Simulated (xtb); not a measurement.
**SnSiNH7O (SMILES N[SiH](O)[SnH3]): GFN2-xTB**

What is the energy change on altering one bond length of SnSiNH7O at GFN2-xTB? 

Program for the calculation: xtb 6.7.1.

5 further runs of the same task are left out: 5 set aside as unsound or not needed.

**1. The molecule**

The species is SnSiNH7O (11 atoms), meant as a singlet with charge 0. As SMILES, `N[SiH](O)[SnH3]`. The shape was relaxed beforehand at GFN2-xTB. This is one conformer, not always the lowest.

Bond lengths: N1–Si2 1.704 Å, Si2–O3 1.615 Å, Si2–Sn4 2.531 Å, N1–H5 1.004 Å, N1–H6 1.005 Å, Si2–H7 1.457 Å, O3–H8 0.951 Å, Sn4–H9 1.675 Å, Sn4–H10 1.681 Å, Sn4–H11 1.680 Å. Some angles: N1–Si2–O3 102.9°, N1–Si2–Sn4 114.1°, O3–Si2–Sn4 109.9°, N1–Si2–H7 109.7°, O3–Si2–H7 112.6°, Sn4–Si2–H7 107.7°, Si2–N1–H5 120.5°, Si2–N1–H6 118.5°, Si2–O3–H8 120.8°, Si2–Sn4–H9 115.4°.

**2. Energy and gradient at GFN2-xTB**

Contents of geom.xyz:

```xyz
11

N     -1.14935     1.44188    -0.76872
Si     0.33972     0.74046    -0.32786
O      0.97330     0.31698    -1.75138
Sn     0.12440    -1.29755     1.15771
H     -1.85234     1.62233    -0.07461
H     -1.56149     1.18031    -1.64748
H      1.15314     1.72066     0.37860
H      1.82895    -0.09561    -1.80028
H     -0.60248    -1.03053     2.64273
H      1.56116    -2.03869     1.61784
H     -0.74962    -2.61724     0.59405
```

On the command line:

```sh
$ xtb geom.xyz --json --gfn2 --grad -P 1 | tee run.log
```

What it wrote:

```text
* xtb version 6.7.1
[...]
          :  # basis functions                  35          :
[...]
          :  # electrons                        26          :
[...]
          :  Hamiltonian                  GFN2-xTB          :
[...]
          :  net charge                          0          :
          :  unpaired electrons                  0          :
[...]
   *** convergence criteria satisfied after 13 iterations ***
[...]
         ::                     SUMMARY                     ::
         :::::::::::::::::::::::::::::::::::::::::::::::::::::
         :: total energy             -14.439058314237 Eh    ::
         :: gradient norm              0.000441845005 Eh/a0 ::
         :: HOMO-LUMO gap              5.091867014483 eV    ::
         ::.................................................::
         :: SCC energy               -14.553825768256 Eh    ::
         :: -> isotropic ES            0.048074722849 Eh    ::
         :: -> anisotropic ES          0.002917117870 Eh    ::
         :: -> anisotropic XC          0.002443019900 Eh    ::
         :: -> dispersion             -0.006559737489 Eh    ::
         :: repulsion energy           0.114767454018 Eh    ::
         :: add. restraining           0.000000000000 Eh    ::
         :: total charge               0.000000000000 e     ::
         :::::::::::::::::::::::::::::::::::::::::::::::::::::
[...]
        13        2.0000           -0.3780795             -10.2881 (HOMO)
        14                         -0.1909569              -5.1962 (LUMO)
[...]
     #   Z          covCN         q      C6AA      α(0)
     1   7 N        2.542    -0.402    30.473     8.198
     2  14 Si       3.458     0.535   101.701    19.628
     3   8 O        1.576    -0.475    22.412     6.388
     4  50 Sn       3.735    -0.060   339.344    33.597
     5   1 H        0.861     0.153     1.379     1.839
     6   1 H        0.861     0.171     1.269     1.765
     7   1 H        0.920    -0.084     5.037     3.510
     8   1 H        0.811     0.299     0.722     1.334
     9   1 H        0.932    -0.049     4.055     3.149
    10   1 H        0.931    -0.051     4.109     3.170
    11   1 H        0.931    -0.037     3.778     3.039
[...]
     #   Z sym  total        # sym  WBO       # sym  WBO       # sym  WBO
 ---------------------------------------------------------------------------
     1   7 N    3.218 --     2 Si   1.189     5 H    0.974     6 H    0.961
     2  14 Si   4.028 --     3 O    1.223     1 N    1.189     7 H    0.874
                             4 Sn   0.489
     3   8 O    2.187 --     2 Si   1.223     8 H    0.898
     4  50 Sn   2.928 --     9 H    0.818    10 H    0.816    11 H    0.810
                             2 Si   0.489
     5   1 H    0.977 --     1 N    0.974
     6   1 H    0.971 --     1 N    0.961
     7   1 H    0.993 --     2 Si   0.874
     8   1 H    0.910 --     3 O    0.898
     9   1 H    0.998 --     4 Sn   0.818
    10   1 H    0.997 --     4 Sn   0.816
    11   1 H    0.999 --     4 Sn   0.810
[...]
molecular dipole:
                 x           y           z       tot (Debye)
 q only:        0.098       0.508      -0.376
   full:        0.131       0.846      -0.804       2.986
molecular quadrupole (traceless):
[...]
          | TOTAL ENERGY              -14.439058314237 Eh   |
          | GRADIENT NORM               0.000441845005 Eh/α |
          | HOMO-LUMO GAP               5.091867014483 eV   |
           -------------------------------------------------
[...]
```

Standard error:

```text
normal termination of xtb
```

Run time: 0.047 s. Hardware: 1 thread of AMD EPYC 7R43 (Zen 3), shared host.

**3. The distorted shape at the same level**

Contents of xtb.inp:

```
$chrg 0
$spin 0
$end
```

Contents of struc.sdf:

```

     RDKit          3D

 11 10  0  0  0  0  0  0  0  0999 V2000
   -0.9260    1.3367   -0.7026 N   0  0  0  0  0  0  0  0  0  0  0  0
    0.3397    0.7405   -0.3279 Si  0  0  2  0  0  4  0  0  0  0  0  0
    0.9733    0.3170   -1.7514 O   0  0  0  0  0  0  0  0  0  0  0  0
    0.1244   -1.2975    1.1577 Sn  0  0  0  0  0  4  0  0  0  0  0  0
   -1.6290    1.5171   -0.0085 H   0  0  0  0  0  0  0  0  0  0  0  0
   -1.3381    1.0751   -1.5813 H   0  0  0  0  0  0  0  0  0  0  0  0
    1.1531    1.7207    0.3786 H   0  0  0  0  0  0  0  0  0  0  0  0
    1.8290   -0.0956   -1.8003 H   0  0  0  0  0  0  0  0  0  0  0  0
   -0.6025   -1.0305    2.6427 H   0  0  0  0  0  0  0  0  0  0  0  0
    1.5612   -2.0387    1.6178 H   0  0  0  0  0  0  0  0  0  0  0  0
   -0.7496   -2.6172    0.5940 H   0  0  0  0  0  0  0  0  0  0  0  0
  2  1  1  0
  3  2  1  0
  4  2  1  0
  5  1  1  0
  6  1  1  0
  2  7  1  1
  8  3  1  0
  9  4  1  0
 10  4  1  0
 11  4  1  0
M  END
$$$$
```

On the command line:

```sh
$ xtb struc.sdf --gfn 2 -I xtb.inp --grad --cma --json --parallel 1 | tee out.txt
```

What it wrote (excerpt; [...] marks lines left out):

```text
* xtb version 6.7.1
[...]
          :  # basis functions                  35          :
[...]
          :  # electrons                        26          :
[...]
          :  Hamiltonian                  GFN2-xTB          :
[...]
          :  net charge                          0          :
          :  unpaired electrons                  0          :
[...]
   *** convergence criteria satisfied after 13 iterations ***
[...]
         ::                     SUMMARY                     ::
         :::::::::::::::::::::::::::::::::::::::::::::::::::::
         :: total energy             -14.359605204920 Eh    ::
         :: gradient norm              0.617802040550 Eh/a0 ::
         :: HOMO-LUMO gap              5.137492225206 eV    ::
         ::.................................................::
         :: SCC energy               -14.583179898629 Eh    ::
         :: -> isotropic ES            0.047324005355 Eh    ::
         :: -> anisotropic ES          0.001784536981 Eh    ::
         :: -> anisotropic XC          0.001240000075 Eh    ::
         :: -> dispersion             -0.006676733838 Eh    ::
         :: repulsion energy           0.223574693709 Eh    ::
         :: add. restraining           0.000000000000 Eh    ::
         :: total charge              -0.000000000000 e     ::
         :::::::::::::::::::::::::::::::::::::::::::::::::::::
[...]
        13        2.0000           -0.3753661             -10.2142 (HOMO)
        14                         -0.1865667              -5.0767 (LUMO)
[...]
molecular dipole:
                 x           y           z       tot (Debye)
 q only:       -0.751       0.135      -0.006
   full:       -1.510       0.198       0.124       3.884
molecular quadrupole (traceless):
[...]
          | TOTAL ENERGY              -14.359605204920 Eh   |
          | GRADIENT NORM               0.617802040550 Eh/α |
          | HOMO-LUMO GAP               5.137492225206 eV   |
           -------------------------------------------------
[...]
```

Standard error:

```text
normal termination of xtb
```

Wall time 0.047 s (1 thread of AMD EPYC 7R43 (Zen 3), shared host).

**4. Results**

At GFN2-xTB:

| quantity | value |
| --- | --- |
| first shape: total energy | -14.43906 Eh |
| first shape: dipole moment | 2.99 D |
| first shape: HOMO energy | -10.29 eV |
| first shape: LUMO energy | -5.20 eV |
| first shape: HOMO–LUMO gap | 5.09 eV |
| first shape: dispersion energy | -17.22 kJ/mol |
| first shape: largest force on an atom | 0.012 eV/Å |
| first shape: mean polarisability (D4 model) | 85.6 bohr³ |
| distorted shape: total energy | -14.35961 Eh |
| distorted shape: dipole moment | 3.88 D |
| distorted shape: HOMO energy | -10.21 eV |
| distorted shape: LUMO energy | -5.08 eV |
| distorted shape: HOMO–LUMO gap | 5.14 eV |
| distorted shape: dispersion energy | -17.53 kJ/mol |
| distorted shape: largest force on an atom | 22.528 eV/Å |
| distorted shape: mean polarisability (D4 model) | 85.3 bohr³ |
| energy change with the N1–Si2 bond shortened from 1.704 to 1.448 Å | 2.162 eV |

In words: With the N1–Si2 bond shortened from 1.704 to 1.448 Å the energy rises by 2.16 eV (50 kcal/mol). Mulliken charges (first shape) run from -0.48 on O3 to +0.53 on Si2. Mulliken charges (distorted shape) run from -0.49 on O3 to +0.54 on Si2.
